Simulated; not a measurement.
# One shape, several levels: doublet CH3F2Y+

Aim: a comparison of 5 runs (UHF/3-21G, UHF/def2-SVP, UPBE/def2-SVP, UCCSD/def2-SVP, UCCSD(T)/def2-SVP) of doublet CH3F2Y+. 

The calculation is run with an electronic-structure code.

**1. The system as given**

CH3F2Y+: 7 atoms, total charge +1, spin state doublet. SMILES of the parent species: `[CH3][Y]([F])[F]`. The shape is that of a PBE0-D4/def2-TZVP optimisation. That shape belongs to the parent species and isn't relaxed for this state.

Bond lengths: C1–Y2 2.350 Å, Y2–F3 1.993 Å, Y2–F4 1.993 Å, C1–H5 1.097 Å, C1–H6 1.097 Å, C1–H7 1.101 Å. Angles: C1–Y2–F3 115.1°, C1–Y2–F4 115.0°, F3–Y2–F4 120.7°, Y2–C1–H5 112.5°, Y2–C1–H6 113.0°, Y2–C1–H7 112.3°, H5–C1–H6 106.9°, H5–C1–H7 105.7°, H6–C1–H7 105.9°.

**2. A single-point energy at UHF/3-21G (run 1)**

Contents of molecule.yaml:

```yaml
crystal:
  periodic: [false, false, false]
  atoms:
    - {symbol: C, position_ang: [-0.388500, 0.975000, -0.242800]}
    - {symbol: "Y", position_ang: [0.638200, -1.121100, 0.034700]}
    - {symbol: F, position_ang: [1.982200, -1.218300, 1.503800]}
    - {symbol: F, position_ang: [-0.517500, -2.688400, -0.391800]}
    - {symbol: H, position_ang: [-1.483500, 0.906700, -0.267600]}
    - {symbol: H, position_ang: [-0.131700, 1.686600, 0.551600]}
    - {symbol: H, position_ang: [-0.099200, 1.459500, -1.187800]}
basis:
  gaussian:
    orbitals: 3-21G-spherical.json
total_charge: 1
magnetization:
  spin_polarized: true
  initial_magnetization: 1
hamiltonian:
  xc: hf
accuracy: high
output: {orbitals: {seedname: orbitals}}
```

The basis set 3-21G is read from a file made from the Basis Set Exchange's data (not shown).

On the command line:

```
$ dft run molecule.yaml --threads 1 --pin off --max-ram 2610MiB --events-out events.jsonl --progress --plain --runs-dir runs
```

Output:

```text
Warning: RAYON_NUM_THREADS=1 ignored (pool sized by the plan → 1); use --threads N
Functional definition: HF
  name "HF"
  exchange = exact_x
  correlation = 0
1488 factors; integrals over basis functions are off by at most 9.5e-9 eV
mean field evaluation 1: about -96666.8144 eV, gradient 5.2e1 eV
mean field evaluation 2: about -96666.8560 eV, gradient 5.1e1 eV
mean field evaluation 4: about -96675.5074 eV, gradient 2.1e0 eV
mean field evaluation 8: about -96675.5479 eV, gradient 3.6e-1 eV
mean field evaluation 16: about -96675.5506 eV, gradient 7.6e-8 eV
mean field -96675.55060121 eV, -3552.7609555527 hartree, gradient 7.6e-8 eV, S^2 0.755253; 0 other end points of the search recorded, 0 dependent functions left out
reference -96675.55060121 eV, -3552.7609555527 hartree; 33, 32 occupied and 36, 37 virtual orbitals, 1488 factors
Total energy: -96675.55060121 eV, -3552.7609555527 hartree
```

It took 2.5 s on 1 thread of Arm Neoverse V2, shared host; peak memory 0.24 GiB.

**3. The energy at UHF/def2-SVP (core potential) (run 2)**

Contents of molecule.yaml:

```yaml
crystal:
  periodic: [false, false, false]
  atoms:
    - {symbol: C, position_ang: [-0.388500, 0.975000, -0.242800]}
    - {symbol: Y, position_ang: [0.638200, -1.121100, 0.034700]}
    - {symbol: F, position_ang: [1.982200, -1.218300, 1.503800]}
    - {symbol: F, position_ang: [-0.517500, -2.688400, -0.391800]}
    - {symbol: H, position_ang: [-1.483500, 0.906700, -0.267600]}
    - {symbol: H, position_ang: [-0.131700, 1.686600, 0.551600]}
    - {symbol: H, position_ang: [-0.099200, 1.459500, -1.187800]}
basis:
  gaussian: {orbitals: def2-SVP}
total_charge: 1
magnetization: {spin_polarized: true, initial_magnetization: 1}
hamiltonian: {xc: hf}
accuracy: high
output: {orbitals: {seedname: orbitals}}
```

On the command line:

```
$ dft run molecule.yaml --threads 1 --pin off --max-ram 2610MiB --events-out events.jsonl --progress --plain --runs-dir runs
```

Output:

```text
Warning: RAYON_NUM_THREADS=1 ignored (pool sized by the plan → 1); use --threads N
Functional definition: HF
  name "HF"
  exchange = exact_x
  correlation = 0
1954 factors; integrals over basis functions are off by at most 1.4e-8 eV
mean field evaluation 1: about -7502.0145 eV, gradient 5.2e1 eV
mean field evaluation 2: about -7502.0874 eV, gradient 5.2e1 eV
mean field evaluation 4: about -7511.6214 eV, gradient 2.5e0 eV
mean field evaluation 8: about -7511.7365 eV, gradient 3.8e-1 eV
mean field evaluation 16: about -7511.7394 eV, gradient 8.4e-6 eV
mean field -7511.73942424 eV, -276.0513322011 hartree, gradient 2.8e-8 eV, S^2 0.756046; 0 other end points of the search recorded, 0 dependent functions left out
reference -7511.73942424 eV, -276.0513322011 hartree; 19, 18 occupied and 69, 70 virtual orbitals, 1954 factors
Total energy: -7511.73942424 eV, -276.0513322011 hartree
```

Wall time 3.6 s (1 thread of Arm Neoverse V2, shared host); peak memory 0.28 GiB.

**4. A single-point energy at UPBE/def2-SVP (core potential) (run 3)**

Contents of run.yaml:

```yaml
crystal:
  periodic: [false, false, false]
  atoms:
    - {symbol: C, position_ang: [-0.388500, 0.975000, -0.242800]}
    - {symbol: "Y", position_ang: [0.638200, -1.121100, 0.034700]}
    - {symbol: F, position_ang: [1.982200, -1.218300, 1.503800]}
    - {symbol: F, position_ang: [-0.517500, -2.688400, -0.391800]}
    - {symbol: H, position_ang: [-1.483500, 0.906700, -0.267600]}
    - {symbol: H, position_ang: [-0.131700, 1.686600, 0.551600]}
    - {symbol: H, position_ang: [-0.099200, 1.459500, -1.187800]}
basis:
  gaussian:
    orbitals: def2-SVP
total_charge: 1
magnetization:
  spin_polarized: true
  initial_magnetization: 1
hamiltonian:
  xc: pbe
accuracy: high
output:
  orbitals: {seedname: orbitals}
```

On the command line:

```
$ dft run run.yaml --threads 1 --pin off --max-ram 2610MiB --events-out events.jsonl --progress --plain --runs-dir runs
```

Output:

```text
Warning: RAYON_NUM_THREADS=1 ignored (pool sized by the plan → 1); use --threads N
Functional definition: PBE
  name "PBE"
  parameter kappa = 0.804
  parameter beta = 0.06672455060314922
  exchange = pbe_x(kappa = kappa, mu = beta*pi^2/3)
  correlation = pbe_c(beta = beta)
1954 factors; integrals over basis functions are off by at most 1.4e-8 eV
mean field evaluation 1: about -7524.6391 eV, gradient 7.7e1 eV
mean field evaluation 2: about -6995.9065 eV, gradient 2.7e2 eV
mean field evaluation 4: about -7530.8599 eV, gradient 5.2e1 eV
mean field evaluation 8: about -7546.2225 eV, gradient 4.3e-1 eV
mean field evaluation 16: about -7546.2183 eV, gradient 3.3e-4 eV
mean field evaluation 32: about -7539.1776 eV, gradient 2.6e1 eV
mean field -7546.21827384 eV, -277.3184065530 hartree, gradient 1.0e-8 eV, S^2 0.752266; 1 other end points of the search recorded, 0 dependent functions left out
reference -7546.21827977 eV, -277.3184067710 hartree; 19, 18 occupied and 69, 70 virtual orbitals, 1954 factors
Total energy: -7546.21827977 eV, -277.3184067710 hartree
```

Run time: 14 s. Hardware: 1 thread of Arm Neoverse V2, shared host; peak memory 0.34 GiB.

Run 4 isn't shown in full; the table further down has it.

**5. The energy at UCCSD(T)/def2-SVP (core potential) (run 5)**

Contents of input.yaml:

```yaml
crystal:
  periodic: [false, false, false]
  atoms:
    - symbol: C
      position_ang: [-0.388500, 0.975000, -0.242800]
    - symbol: "Y"
      position_ang: [0.638200, -1.121100, 0.034700]
    - symbol: F
      position_ang: [1.982200, -1.218300, 1.503800]
    - symbol: F
      position_ang: [-0.517500, -2.688400, -0.391800]
    - symbol: H
      position_ang: [-1.483500, 0.906700, -0.267600]
    - symbol: H
      position_ang: [-0.131700, 1.686600, 0.551600]
    - symbol: H
      position_ang: [-0.099200, 1.459500, -1.187800]
basis:
  gaussian: {orbitals: def2-SVP}
total_charge: 1
magnetization: {spin_polarized: true, initial_magnetization: 1}
correlation: {method: ccsd_t, frozen_orbitals: {C: 1, F: 1, H: 0, "Y": 0}}
accuracy: high
scf: {omitted_lower_state_checks: [cluster_reference, increment]}
```

On the command line:

```
$ dft run input.yaml --threads 1 --pin off --max-ram 2610MiB --events-out events.jsonl --progress --plain --runs-dir runs
```

Output, cut to the lines that bear on the results:

```text
Warning: RAYON_NUM_THREADS=1 ignored (pool sized by the plan → 1); use --threads N
Functional definition: HF
  name "HF"
[...]
1954 factors; integrals over basis functions are off by at most 1.4e-8 eV
[...]
mean field -7511.73942424 eV, -276.0513322011 hartree, gradient 2.8e-8 eV, S^2 0.756046; 0 other end points of the search recorded, 0 dependent functions left out
3 core orbitals not correlated: weight in the atoms' cores, before any rotation towards them, 1.000 or more for the frozen orbitals, at most 0.000 for the correlated occupied ones
reference -7511.73942424 eV, -276.0513322011 hartree; 16, 15 occupied and 69, 70 virtual orbitals, 1954 factors
second order -18.29579518 eV of doubles, -0.00000000 eV of singles
cycle   1  -18.28563834 eV  change    1.0e-2 eV  update   1.4e-1
[...]
cycle  26  -18.92094648 eV  change    2.1e-9 eV  update   3.6e-9
perturbative correction -0.42632964 eV, -0.0156673253 hartree
Total energy: -7531.08670037 eV, -276.7623314846 hartree
Checks for a lower state left out: cluster_reference, increment
```

Run time: 2.6 min. Hardware: 1 thread of Arm Neoverse V2, shared host; peak memory 1.3 GiB.

**6. Overview of the runs**

```
run                               level  core potential  frozen core orbitals   energy (Eh)  HOMO energy (eV)  LUMO energy (eV)   ⟨S²⟩  wall time
  1                           UHF/3-21G            none                     –  -3552.760956            -19.22             -6.80  0.755      2.5 s
  2       UHF/def2-SVP (core potential)        def2-SVP                     –   -276.051332            -20.32             -6.72  0.756      3.6 s
  3      UPBE/def2-SVP (core potential)        def2-SVP                     –   -277.318407            -13.54            -12.45  0.752       14 s
  4     UCCSD/def2-SVP (core potential)        def2-SVP                     3   -276.746664                 –                 –  0.756    1.7 min
  5  UCCSD(T)/def2-SVP (core potential)        def2-SVP                     3   -276.762331                 –                 –  0.756    2.6 min
```

**7. Results**

```
                                          quantity          value
                               run 5: total energy  -276.76233 Eh
run 5: correlation energy (3 core orbitals frozen)     -711.0 mEh
                             run 5: (T) correction     -15.67 mEh
          run 5: ⟨S²⟩ of the reference determinant          0.756
                              run 5: T1 diagnostic          0.018
```

What this shows: Below the UHF energy at the same shape and in the same basis (def2-SVP): UCCSD -695.3 mEh; UCCSD(T) -711.0 mEh. Some runs of one species differ in core potentials or relativity; totals across that change don't compare. In run 1 relativity is left out where basis or elements ask for it. All runs together took 4.6 min, the longest 2.6 min.
